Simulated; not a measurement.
# ZrSeS: what a guessed cell relaxes into, part 2 of 3

The task: take a trial cell of ZrSeS to zero force and stress.

DFT PBE, scalar-relativistic, plane waves, PAW. Earlier steps stand in the parts before.

### Step 3. Coarse relaxation

The input, input.yaml:

```yaml
crystal:
  lattice:
    - [3.86626626, 0.0, 0.0]
    - [-1.93313313, 3.34828447, 0.0]
    - [0.0, 0.0, 18.0]
  atoms:
    - { symbol: Zr, position: [0.0, 0.0, 0.495] }
    - { symbol: Se, position: [0.33333333, 0.66666667, 0.58463809] }
    - { symbol: S, position: [0.66666667, 0.33333333, 0.41536191] }
  periodic: [true, true, false]
basis:
  ecutwfc: 420
kpoints:
  mp_grid: { grid: [6, 6, 1] }
hamiltonian:
  xc: pbe
scf:
  occupations: { method: gaussian, width: 0.1 }
  lower_state_search: "off"
output:
  forces: true
  stress: true
  eigenvalues: true
relax:
  adjacent_minimum: "off"
  f_tol: 0.04
  max_steps: 70
  cell: { stress_2d_tol: 0.16 }
```

On the command line:

```sh
$ dft run input.yaml --threads 1 --pin off --max-ram 2560MiB --backend cpu --events-out ev --progress --plain --runs-dir out
```

The log of the run:

```text
Warning: crystal.periodic: the lattice vector that does not repeat stood 0.000° off the slab's normal, 18.000 Å along it as the deck builds it. The run solves the slab on a vector along the normal, 29.894 Å long, with every atom where it was (on the deck's vector they left 14.95 Å outside them, and the widest stretch free of ions among them is 1.61 Å). A fractional position that the run reports is one of the run's cell, which starts as this one, and not of the deck's: it goes into a deck with that cell's vectors. The slab on that cell runs as it stands in a deck that lists each atom with its symbol and moment, types crystal.periodic and leaves out crystal.checkpoint, crystal.saddle_side, crystal.structure_sha256, crystal.space_group, crystal.setting, crystal.reduce_to_primitive, crystal.supercell, crystal.defects and each atom's wyckoff. Where those keys changed the vectors of the plane, lay the indices of each lattice_plane and lattice_line anew on these rows. Along the normal they count this vector already. An outside_sphere can name other atoms there (type this run's as sites). In the order of the run's atom list the slab is: crystal.lattice: [[3.86626626, 0.0, 0.0], [-1.93313313, 3.34828447, 0.0], [0.0, -0.0, 29.89394248]]; position: [0.0, 0.0, 0.29805369452226227]; position: [0.33333333000000004, 0.6666666700000001, 0.3520273589554321]; position: [0.6666666699999999, 0.33333333, 0.25010131684711795];
Warning: the atoms were moved onto the symmetric positions of the space group found under crystal.symmetry.tolerance 1.0e-5 (fractional; no operation is sought that the atoms, as they stand in a round, miss by more than twice it, and no atom is moved by as much as it), and the run uses the moved positions. Before a round's move an operation carried an atom to 3.87e-8 Å from where it should land, the largest such distance. Atom 1 (counting from 0) moved farthest, by 2.23e-8 Å; the longest move in fractions of the cell, of whichever atom, is 4.7e-4 of the tolerance, in 1 round. To run the atoms as typed, lower crystal.symmetry.tolerance until the operations that they miss are no longer found, or set crystal.symmetry.detect: false (a key that needs symmetry detection or time reversal refuses this as the deck is read). The cell that the run holds for the slab and the positions used, fractions of it, in the order of the run's atom list, to be typed as slab_cell_height_set says: crystal.lattice: [[3.8662660700779483, 0.0, 0.0], [-1.9331330350389742, 3.34828463447733, 0.0], [0.0, 0.0, 29.89394248]]; position: [0.0, 0.0, 0.29805369452226227]; position: [0.3333333333333333, 0.6666666666666667, 0.3520273589554321]; position: [0.6666666666666666, 0.33333333333333337, 0.25010131684711795]; The lattice was moved too: crystal.lattice misses the space group found at crystal.symmetry.tolerance 1.0e-5 in a digit that the deck types, which is why this is a warning: making the lattice exact moves one of its numbers by a whole unit of that number's last typed decimal, or more. The operation that it misses by the most changes a squared length by the fraction 1.70e-7. The run uses the lattice that is a stretch of the typed one, with no rotation, onto the one that keeps every operation to a double's rounding (on a very oblique basis the stretch itself rounds by more); the deck's lattice vector that moved farthest moved by 1.90e-7 Å. To run the lattice as typed, set crystal.symmetry.tolerance under 1.70e-7, the least fraction by which an operation that the lattice misses changes a squared length (the same key also sets how far an atom may lie from its image, so lowering it can lose operations that the atoms keep only within it), or set crystal.symmetry.detect: false, as for the atoms. crystal.lattice made exact, in Å and degrees: [[3.8662660700779483, 0.0, 0.0], [-1.9331330350389742, 3.34828463447733, 0.0], [0.0, 0.0, 29.89394248]]. It is of the cell that the run set for the slab: pasted over the deck's crystal.lattice together with the atoms' positions on it (this notice's atoms.positions_frac where the atoms moved, else slab_cell_height_set's deck.positions_frac) it runs the same cell (given as lengths and angles, that cell in the form's own orientation, a rigid turn of the misfit's size from the one run here, for which a checkpoint.post_process_only pass over this run's state can be refused: where this run relaxes nothing, give such a pass this deck's own crystal.lattice, as typed; behind a relaxation, as crystal.lattice, the state's own cell, identity.cell in its checkpoint.json), and a matrix so pasted ends this notice, except on a very skew basis of the lattice, where the rounding of the pasted numbers themselves can read as a misfit: the cell is then moved again, and that move is told again. The lattice as run is in this notice's lattice.as_run_ang field (Run.prep()["deck_notices"] in Python, the deck_notice line of an events file, deck_notices of dft run --dry-run=json, or deck_notices in record.json in the deck's checkpoint.write directory).
Warning: RAYON_NUM_THREADS=1 ignored (pool sized by the plan → 1); use --threads N
crystal.periodic: the lattice vector that does not repeat stood 0.000° off the slab's normal, 18.000 Å along it as the deck builds it. The run solves the slab on a vector along the normal, 29.894 Å long, with every atom where it was (on the deck's vector they left 14.95 Å outside them, and the widest stretch free of ions among them is 1.61 Å). A fractional position that the run reports is one of the run's cell, which starts as this one, and not of the deck's: it goes into a deck with that cell's vectors. The slab on that cell runs as it stands in a deck that lists each atom with its symbol and moment, types crystal.periodic and leaves out crystal.checkpoint, crystal.saddle_side, crystal.structure_sha256, crystal.space_group, crystal.setting, crystal.reduce_to_primitive, crystal.supercell, crystal.defects and each atom's wyckoff. Where those keys changed the vectors of the plane, lay the indices of each lattice_plane and lattice_line anew on these rows. Along the normal they count this vector already. An outside_sphere can name other atoms there (type this run's as sites). In the order of the run's atom list the slab is: crystal.lattice: [[3.86626626, 0.0, 0.0], [-1.93313313, 3.34828447, 0.0], [0.0, -0.0, 29.89394248]]; position: [0.0, 0.0, 0.29805369452226227]; position: [0.33333333000000004, 0.6666666700000001, 0.3520273589554321]; position: [0.6666666699999999, 0.33333333, 0.25010131684711795];
Engine: dft, aarch64-unknown-linux-gnu
Pseudopotentials: kind: paw
Pseudopotential: Zr, paw, valence charge 12, recommended cutoff 420 eV (normal), Zr.paw
Pseudopotential: Se, paw, valence charge 16, recommended cutoff 420 eV (normal), Se.paw
Pseudopotential: S, paw, valence charge 6, recommended cutoff 420 eV (normal), S.paw
Functional definition: PBE
  parameter kappa = 0.804
  parameter beta = 0.06672455060314922
  exchange = pbe_x(kappa = kappa, mu = beta*pi^2/3)
  correlation = pbe_c(beta = beta)
Crystal: 3 atoms, lattice volume = 386.988 Å³
Basis set: ecut = 420 eV, 7647 PW (Γ), exchange–correlation on 54×54×400 points (8 copies of the dense FFT grid, shifted against one another)
Bands: 21, of which v1, the nominal top of the filled ones, is band 17 counted from 1 (16 counted from 0)
Symmetry: 6 space group operations
Space group: P3m1 (ITA 156), of the structure as read, at distance tolerance 7.3e-5 Å
k-points: 7 of 36 (time reversal used)
Non-local potential: Zr, projectors of the file, l = 0: 3, l = 1: 2, l = 2: 2, l = 3: 2
Non-local potential: Se, projectors of the file, l = 0: 2, l = 1: 2, l = 2: 3, l = 3: 1
Non-local potential: S, projectors of the file, l = 0: 2, l = 1: 2, l = 2: 2
PAW form: soft (Blöchl's): semilocal exchange-correlation on the pseudo side does not see the compensation charge
PAW one-centre angular grid: Zr, 590 points (default); XC on 64 Gauss nodes
PAW one-centre angular grid: Se, 590 points (default); XC on 64 Gauss nodes
PAW one-centre angular grid: S, 110 points (default); XC on 64 Gauss nodes
Initial density: superposition of atomic densities (neutral atoms: chi_scale 0, normalization atom), corrected by the library's trained network
Initial wavefunctions: pseudopotential atomic-orbital guess
Functional: x = pbe(κ = 0.804, μ = 0.2195149727645171), c = pbe(β = 0.06672455060314922)
SCF iter   1: F=—  HF=-10559.231992 eV  |F-HF|=—  |Δ(HF+E_count)|=         —  Δρ=8.62e-4  dr2=1.61e-2  ethr=1.77e-3  ⟨swp⟩=10.1  Hψ=983  notcnv=0
preconditioner: auto → none  [insulator: Δε(μ)=0.950 eV  Ē_g=7.116 eV  σ=0.100 eV  W_gap=1.00  n_scr=16 (ndim 8)  ℏωp=7.6 eV  f_vac=0.774  D(μ)=0.00/eV (n_scr^D=0)  ε∞_Penn≈2.1]
SCF iter   2: F=—  HF=-10559.249485 eV  |F-HF|=—  |Δ(HF+E_count)|=   1.75e-2  Δρ=1.98e-3  dr2=1.70e-1  ethr=4.75e-5  ⟨swp⟩=3.1  Hψ=360  notcnv=0
SCF iter   3: F=—  HF=-10559.231356 eV  |F-HF|=—  |Δ(HF+E_count)|=   1.81e-2  Δρ=3.62e-4  dr2=1.78e-3  ethr=4.75e-5  ⟨swp⟩=2.6  Hψ=236  notcnv=0
SCF iter   4: F=—  HF=-10559.231624 eV  |F-HF|=—  |Δ(HF+E_count)|=   2.68e-4  Δρ=2.64e-4  dr2=6.56e-4  ethr=5.22e-6  ⟨swp⟩=2.9  Hψ=243  notcnv=0
SCF iter   5: F=—  HF=-10559.231903 eV  |F-HF|=—  |Δ(HF+E_count)|=   2.79e-4  Δρ=7.69e-5  dr2=1.93e-5  ethr=1.93e-6  ⟨swp⟩=2.4  Hψ=212  notcnv=0
SCF iter   6: F=—  HF=-10559.232010 eV  |F-HF|=—  |Δ(HF+E_count)|=   1.06e-4  Δρ=2.45e-5  dr2=2.94e-6  ethr=5.66e-8  ⟨swp⟩=3.7  Hψ=301  notcnv=0
iter 7 did not close the SCF: its close was put off until two iterations running show no level that it waits for move by more than its bar (scf_convergence_deferred on its scf_iter line)
SCF iter   7: F=-10559.232022 eV  HF=-10559.232022 eV  |F-HF|=3.51e-10  |Δ(HF+E_count)|=   1.20e-5  Δρ=3.85e-6  dr2=6.86e-8  ethr=2.94e-10  ⟨swp⟩=9.6  Hψ=1034  notcnv=0
SCF iter   8: F=-10559.232022 eV  HF=-10559.232022 eV  |F-HF|=1.41e-8  |Δ(HF+E_count)|=   2.39e-8  Δρ=9.80e-7  dr2=2.56e-9  ethr=2.02e-10  ⟨swp⟩=3.0  Hψ=613  notcnv=0
SCF 1 converged in 8 iterations: F = -10559.232022 eV  dr2 = 2.56e-9
relax step   1: F+E_penalty+E_count = -10559.23202159 eV  Δ(F+E_penalty+E_count) = +0.000e0 eV  max|allowed force component| = 8.460e-1 eV/Å  Δτ_max = 0.0000 Å  P = -3.696 N/m  Ω = 386.988 Å³  fix = [c, alpha, beta]  reactions: c -0.000 N/m  (8 SCF iters, dr2 threshold 1.00e-7 eV, accepted)
Crystal: 3 atoms, lattice volume = 368.886 Å³
Basis set: ecut = 420 eV, 7263 PW (Γ), exchange–correlation on 54×54×400 points (8 copies of the dense FFT grid, shifted against one another)
Initial density: handed on by an earlier stage of this run
Initial wavefunctions: those handed on with the density
iter 1 solved again at ethr=9.71e-4 eV; its pass at ethr=3.10e-3 eV (dr2=3.30e-1 eV) is discarded
SCF iter   1: F=—  HF=-10559.269828 eV  |F-HF|=—  |Δ(HF+E_count)|=         —  Δρ=4.65e-3  dr2=3.33e-1  ethr=9.71e-4  ⟨swp⟩=1.6  Hψ=1141  notcnv=0
preconditioner: auto → none  [insulator: Δε(μ)=1.041 eV  Ē_g=7.573 eV  σ=0.100 eV  W_gap=1.00  n_scr=16 (ndim 8)  ℏωp=7.7 eV  f_vac=0.782  D(μ)=0.00/eV (n_scr^D=0)  ε∞_Penn≈2.0]
SCF iter   2: F=—  HF=-10559.299325 eV  |F-HF|=—  |Δ(HF+E_count)|=   2.95e-2  Δρ=5.43e-3  dr2=5.21e-1  ethr=9.71e-4  ⟨swp⟩=5.1  Hψ=364  notcnv=0
SCF iter   3: F=—  HF=-10559.203350 eV  |F-HF|=—  |Δ(HF+E_count)|=   9.60e-2  Δρ=1.59e-3  dr2=3.16e-2  ethr=9.71e-4  ⟨swp⟩=3.6  Hψ=328  notcnv=0
SCF iter   4: F=—  HF=-10559.198871 eV  |F-HF|=—  |Δ(HF+E_count)|=   4.48e-3  Δρ=1.01e-3  dr2=6.26e-3  ethr=9.31e-5  ⟨swp⟩=3.0  Hψ=250  notcnv=0
SCF iter   5: F=—  HF=-10559.198417 eV  |F-HF|=—  |Δ(HF+E_count)|=   4.54e-4  Δρ=4.43e-4  dr2=4.26e-4  ethr=1.84e-5  ⟨swp⟩=2.7  Hψ=224  notcnv=0
SCF iter   6: F=—  HF=-10559.198517 eV  |F-HF|=—  |Δ(HF+E_count)|=   1.00e-4  Δρ=1.77e-4  dr2=2.63e-4  ethr=1.25e-6  ⟨swp⟩=3.0  Hψ=280  notcnv=0
SCF iter   7: F=—  HF=-10559.198452 eV  |F-HF|=—  |Δ(HF+E_count)|=   6.53e-5  Δρ=5.04e-5  dr2=1.75e-5  ethr=7.75e-7  ⟨swp⟩=2.0  Hψ=185  notcnv=0
SCF iter   8: F=—  HF=-10559.198452 eV  |F-HF|=—  |Δ(HF+E_count)|=   4.70e-8  Δρ=1.25e-5  dr2=6.60e-7  ethr=5.16e-8  ⟨swp⟩=2.6  Hψ=287  notcnv=0
SCF iter   9: F=-10559.198452 eV  HF=-10559.198452 eV  |F-HF|=8.81e-8  |Δ(HF+E_count)|=   8.68e-8  Δρ=4.96e-6  dr2=1.08e-7  ethr=8.82e-10  ⟨swp⟩=11.0  Hψ=844  notcnv=0
SCF 2 converged in 9 iterations: F = -10559.198452 eV  dr2 = 1.08e-7
relax step   2: F+E_penalty+E_count = -10559.19845189 eV  Δ(F+E_penalty+E_count) = +3.357e-2 eV  max|allowed force component| = 1.410e0 eV/Å  Δτ_max = 0.1660 Å  P = +2.545 N/m  Ω = 368.886 Å³  energy of the carried Pulay correction = +3.086e-4 eV  fix = [c, alpha, beta]  (9 SCF iters, dr2 threshold 3.00e-7 eV, rejected (line search))
Crystal: 3 atoms, lattice volume = 371.369 Å³
Basis set: ecut = 420 eV, 7287 PW (Γ), exchange–correlation on 54×54×400 points (8 copies of the dense FFT grid, shifted against one another)
iter 1 solved again at ethr=4.93e-4 eV; its pass at ethr=3.10e-3 eV (dr2=1.68e-1 eV) is discarded
SCF iter   1: F=—  HF=-10559.368144 eV  |F-HF|=—  |Δ(HF+E_count)|=         —  Δρ=3.27e-3  dr2=1.57e-1  ethr=4.93e-4  ⟨swp⟩=2.0  Hψ=949  notcnv=0
preconditioner: auto → none  [insulator: Δε(μ)=0.926 eV  Ē_g=7.520 eV  σ=0.100 eV  W_gap=1.00  n_scr=16 (ndim 8)  ℏωp=7.7 eV  f_vac=0.774  D(μ)=0.00/eV (n_scr^D=0)  ε∞_Penn≈2.1]
SCF iter   2: F=—  HF=-10559.398181 eV  |F-HF|=—  |Δ(HF+E_count)|=   3.00e-2  Δρ=4.58e-3  dr2=3.73e-1  ethr=4.60e-4  ⟨swp⟩=4.4  Hψ=338  notcnv=0  recentre
SCF iter   3: F=—  HF=-10559.341527 eV  |F-HF|=—  |Δ(HF+E_count)|=   5.67e-2  Δρ=1.22e-3  dr2=3.05e-2  ethr=4.60e-4  ⟨swp⟩=3.6  Hψ=292  notcnv=0
SCF iter   4: F=—  HF=-10559.338036 eV  |F-HF|=—  |Δ(HF+E_count)|=   3.49e-3  Δρ=7.85e-4  dr2=3.41e-3  ethr=8.96e-5  ⟨swp⟩=2.3  Hψ=237  notcnv=0
SCF iter   5: F=—  HF=-10559.337647 eV  |F-HF|=—  |Δ(HF+E_count)|=   3.89e-4  Δρ=3.14e-4  dr2=2.23e-4  ethr=1.00e-5  ⟨swp⟩=2.7  Hψ=233  notcnv=0
SCF iter   6: F=—  HF=-10559.337672 eV  |F-HF|=—  |Δ(HF+E_count)|=   2.52e-5  Δρ=7.72e-5  dr2=1.66e-5  ethr=6.56e-7  ⟨swp⟩=3.1  Hψ=291  notcnv=0
SCF iter   7: F=—  HF=-10559.337639 eV  |F-HF|=—  |Δ(HF+E_count)|=   3.28e-5  Δρ=1.94e-5  dr2=2.59e-6  ethr=4.87e-8  ⟨swp⟩=3.4  Hψ=298  notcnv=0
SCF iter   8: F=—  HF=-10559.337620 eV  |F-HF|=—  |Δ(HF+E_count)|=   1.94e-5  Δρ=5.32e-6  dr2=1.07e-7  ethr=7.63e-9  ⟨swp⟩=2.6  Hψ=214  notcnv=0
SCF iter   9: F=—  HF=-10559.337620 eV  |F-HF|=—  |Δ(HF+E_count)|=   2.44e-9  Δρ=1.34e-6  dr2=8.30e-9  ethr=3.16e-10  ⟨swp⟩=2.9  Hψ=276  notcnv=0
SCF iter  10: F=—  HF=-10559.337620 eV  |F-HF|=—  |Δ(HF+E_count)|=  4.95e-10  Δρ=2.66e-7  dr2=2.83e-10  ethr=2.44e-11  ⟨swp⟩=3.4  Hψ=277  notcnv=0
SCF iter  11: F=-10559.337620 eV  HF=-10559.337620 eV  |F-HF|=1.82e-11  |Δ(HF+E_count)|=  2.11e-10  Δρ=1.31e-7  dr2=1.19e-10  ethr=1.00e-12  ⟨swp⟩=10.1  Hψ=833  notcnv=0
SCF 3 converged in 11 iterations: F = -10559.337620 eV  dr2 = 1.19e-10
relax step   3: F+E_penalty+E_count = -10559.33761972 eV  Δ(F+E_penalty+E_count) = -1.056e-1 eV  max|allowed force component| = 9.914e-2 eV/Å  Δτ_max = 0.0353 Å  P = -1.081 N/m  Ω = 371.369 Å³  energy of the carried Pulay correction = +2.654e-4 eV  fix = [c, alpha, beta]  reactions: c -0.000 N/m  (11 SCF iters, accepted)
[... 13 lines left out ...]
relax step   4: F+E_penalty+E_count = -10559.34564627 eV  Δ(F+E_penalty+E_count) = -8.027e-3 eV  max|allowed force component| = 7.336e-2 eV/Å  Δτ_max = 0.0100 Å  P = +0.092 N/m  Ω = 363.040 Å³  energy of the carried Pulay correction = +4.114e-4 eV  fix = [c, alpha, beta]  reactions: c +0.000 N/m  (8 SCF iters, dr2 threshold 3.00e-7 eV, accepted)
[... 10 lines left out ...]
relax step   5: F+E_penalty+E_count = -10559.34586723 eV  Δ(F+E_penalty+E_count) = -2.210e-4 eV  max|allowed force component| = 4.466e-3 eV/Å  Δτ_max = 0.0033 Å  P = +0.002 N/m  Ω = 363.625 Å³  energy of the carried Pulay correction = +4.011e-4 eV  fix = [c, alpha, beta]  reactions: c +0.000 N/m  (6 SCF iters, dr2 threshold 3.00e-7 eV, accepted)
Initial wavefunctions: pseudopotential atomic-orbital guess (no wavefunctions were taken with the density)
iter 1 solved again at ethr=1.94e-7 eV; its pass at ethr=3.10e-3 eV (dr2=6.61e-5 eV) is discarded
SCF iter   1: F=—  HF=-10559.345545 eV  |F-HF|=—  |Δ(HF+E_count)|=         —  Δρ=2.21e-5  dr2=2.97e-7  ethr=1.94e-7  ⟨swp⟩=5.9  Hψ=1600  notcnv=0
preconditioner: auto → none  [insulator: Δε(μ)=0.752 eV  Ē_g=7.496 eV  σ=0.100 eV  W_gap=1.00  n_scr=16 (ndim 8)  ℏωp=7.8 eV  f_vac=0.774  D(μ)=0.00/eV (n_scr^D=0)  ε∞_Penn≈2.1]
SCF iter   2: F=—  HF=-10559.345497 eV  |F-HF|=—  |Δ(HF+E_count)|=   4.79e-5  Δρ=1.16e-5  dr2=5.46e-7  ethr=8.74e-10  ⟨swp⟩=3.6  Hψ=353  notcnv=0
SCF iter   3: F=—  HF=-10559.345497 eV  |F-HF|=—  |Δ(HF+E_count)|=   3.11e-7  Δρ=1.05e-5  dr2=2.54e-6  ethr=8.74e-10  ⟨swp⟩=3.4  Hψ=273  notcnv=0  recentre
SCF iter   4: F=—  HF=-10559.345497 eV  |F-HF|=—  |Δ(HF+E_count)|=   2.20e-7  Δρ=4.41e-6  dr2=8.12e-8  ethr=8.74e-10  ⟨swp⟩=2.1  Hψ=188  notcnv=0
SCF iter   5: F=—  HF=-10559.345497 eV  |F-HF|=—  |Δ(HF+E_count)|=   9.02e-9  Δρ=2.20e-6  dr2=3.33e-9  ethr=2.39e-10  ⟨swp⟩=2.6  Hψ=203  notcnv=0
SCF iter   6: F=—  HF=-10559.345497 eV  |F-HF|=—  |Δ(HF+E_count)|=   7.00e-9  Δρ=4.28e-7  dr2=3.00e-10  ethr=9.80e-12  ⟨swp⟩=3.0  Hψ=316  notcnv=0
SCF iter   7: F=-10559.345497 eV  HF=-10559.345497 eV  |F-HF|=7.28e-11  |Δ(HF+E_count)|=  1.40e-10  Δρ=9.15e-8  dr2=4.47e-11  ethr=1.00e-12  ⟨swp⟩=10.7  Hψ=802  notcnv=0
SCF 6 converged in 7 iterations: F = -10559.345497 eV  dr2 = 4.47e-11
relax step   6: F+E_penalty+E_count = -10559.34549704 eV  Δ(F+E_penalty+E_count) = +3.702e-4 eV  max|allowed force component| = 4.649e-3 eV/Å  Δτ_max = 0.0000 Å  P = +0.000 N/m  Ω = 363.625 Å³  fix = [c, alpha, beta]  reactions: c +0.000 N/m  stress off target by 1.70e-4 N/m on what of the cell is left free  SCF on the basis re-selected at this cell (its energy is not comparable with the rows above)  (7 SCF iters)
basis re-selected at this cell: Δ(F+E_penalty+E_count) = +3.702e-4 eV, ΔP = -0.002 N/m vs the last step (what re-selecting the basis moved, of the pressure what is left beyond the Pulay correction that the steps carried, after the strain that the cell walked since its last selection, with what the two solves' SCF thresholds leave and, on support functions, any second-order correction that the steps lacked; it is no measure of the basis error at this ecutwfc). This SCF's stress stands 1.70e-4 N/m from its target on what of the cell is left free (relax.cell.stress_2d_tol is 1.60e-1 N/m) and its largest allowed force component is 4.65e-3 eV/Å (relax.f_tol is 4.00e-2 eV/Å): within both
SCF converged after 7 iterations
Free energy (F): -10559.345497 eV
Harris-Foulkes:  -10559.345497 eV  (|F-HF|=7.28e-11)
Internal energy: -10559.345497 eV  (E = F + TS)
E sigma→0 (E₀):  -10559.345497 eV
Fermi energy:    -5.505746 eV
--- Per-component energies (eV) ---
  E_band       = -1004.040416
  E_kinetic    = 557.397749
  E_local      = -55236.012706  (includes V_loc(G=0)·N_el)
  E_nonlocal   = -489.803266
  E_hartree    = 27203.142641
  E_xc         = -363.555807
  E_vxc        = -377.130787  (∫ρ·V_xc dr)
  E_paw        = -5464.539881  (= ΣΔE_a)
  E_vpaw       = 135.223885  (= ΣTr[D̂ρ^β])
  E_aug_tail   = -0.000570  (compensation charges beyond the density's cutoff)
  E_ewald      = 23234.026342
  E_smearing   = -0.000000  (= −TS)
  E_closure    = 0.000000  (closes the sum)
  Σ components = -10559.345497   (vs F -10559.345497, Δ=0.00e0)
--- Forces (eV/Å), atoms counted from 1 ---
  atom   1  Zr     0.00000000     0.00000000     0.00056072
  atom   2  Se     0.00000000    -0.00000000     0.00408768
  atom   3  S      0.00000000     0.00000000    -0.00464948
  max |Σ_I F_I| component: 1.08e-6 eV/Å
--- 2D stress c σ (N/m, compression-positive) ---
        0.000170       0.000000      -0.000000
        0.000000       0.000170       0.000000
       -0.000000       0.000000       0.000000
  P = ½ c Tr σ = 0.0002 N/m
--- Band table (eV; the first three rows and the last of 7) ---
  k-point 0: bands = ["-55.2001", "-52.3849", "-52.3849", "-52.3776", "-52.3776", "-52.3731", "-33.2432", "-33.1204", "-33.1204", "-18.6487", "-17.6452", "-9.8541", "-8.7224", "-8.7224", "-6.9663", "-5.8792", "-5.8792", "-4.6227", "-4.6227", "-3.8047", "-1.1434"]
  k-point 1: bands = ["-55.1968", "-52.3848", "-52.3847", "-52.3776", "-52.3776", "-52.3730", "-33.2317", "-33.1730", "-33.1318", "-18.4074", "-17.6556", "-9.5493", "-9.1407", "-8.6026", "-7.3972", "-6.5515", "-6.4871", "-4.6143", "-3.8894", "-3.4074", "-1.9617"]
  k-point 2: bands = ["-55.1902", "-52.3844", "-52.3843", "-52.3776", "-52.3775", "-52.3728", "-33.2774", "-33.2072", "-33.1544", "-17.9488", "-17.6026", "-9.7738", "-9.0673", "-8.5040", "-8.4837", "-6.9301", "-6.8867", "-4.9724", "-3.2603", "-2.9946", "-1.3133"]
  k-point 6: bands = ["-55.1853", "-52.3845", "-52.3837", "-52.3777", "-52.3773", "-52.3727", "-33.2673", "-33.2584", "-33.1903", "-17.6657", "-17.4588", "-9.5042", "-9.2641", "-9.1507", "-8.0209", "-7.8176", "-7.7501", "-3.9264", "-3.3937", "-3.1116", "-1.3281"]
--- Relaxed structure (5 steps of the walk, 4 accepted, 1 SCFs on fresh bases) ---
  F+E_penalty+E_count = -10559.34549704 eV   max|allowed force component| = 4.649e-3 eV/Å   (the final SCF, on the basis selected at the relaxed cell)
  cell:  # Å, volume = 363.6246 Å³
    - [3.747742469763219, -3.4060043755938836e-35, 3.1244067648828184e-81]
    - [-1.8738712348816096, 3.245640185656781, -6.686095283201178e-81]
    - [2.4157891469597383e-80, -4.574680664177192e-80, 29.89394248]
  atoms:
    - { symbol: Zr, position: [-1.277666572428146e-19, -2.555333144856292e-19, 0.29728030598950533] }
    - { symbol: Se, position: [0.3333333333333333, 0.6666666666666667, 0.3519201909713327] }
    - { symbol: S, position: [0.6666666666666665, 0.33333333333333337, 0.2509818733639741] }
```

Wall time 39 s (1 thread of Arm Neoverse V2, shared host); peak memory 0.5 GiB.

Relaxation path:

```tsv
step	energy from step 1 (eV/cell)	largest force component (eV/Å)	area (Å²)
1	0.0000	0.8460	12.945
2	0.0336	1.4105	12.340
3	-0.1056	0.0991	12.423
4	-0.1136	0.0734	12.144
5	-0.1138	0.0045	12.164
6	-0.1135	0.0046	12.164
```

Step 1 is the start. The plane-wave basis is chosen anew at step 6, where the geometry repeats and the energy can jump. Not accepted: step 2. The program itself set the box along c to 29.9 Å, to cut off the images.

```tsv
	before	after
a (Å)	3.866	3.748
b (Å)	3.866	3.748
γ (°)	120.0	120.0
area (Å²/atom)	4.32	4.05
thickness between outermost nuclei (Å)	3.05	3.02
shortest distance (Å)	2.653	2.569
layer group	p3m1 (No. 69)	p3m1 (No. 69)
```

[end of part 2 of 3]
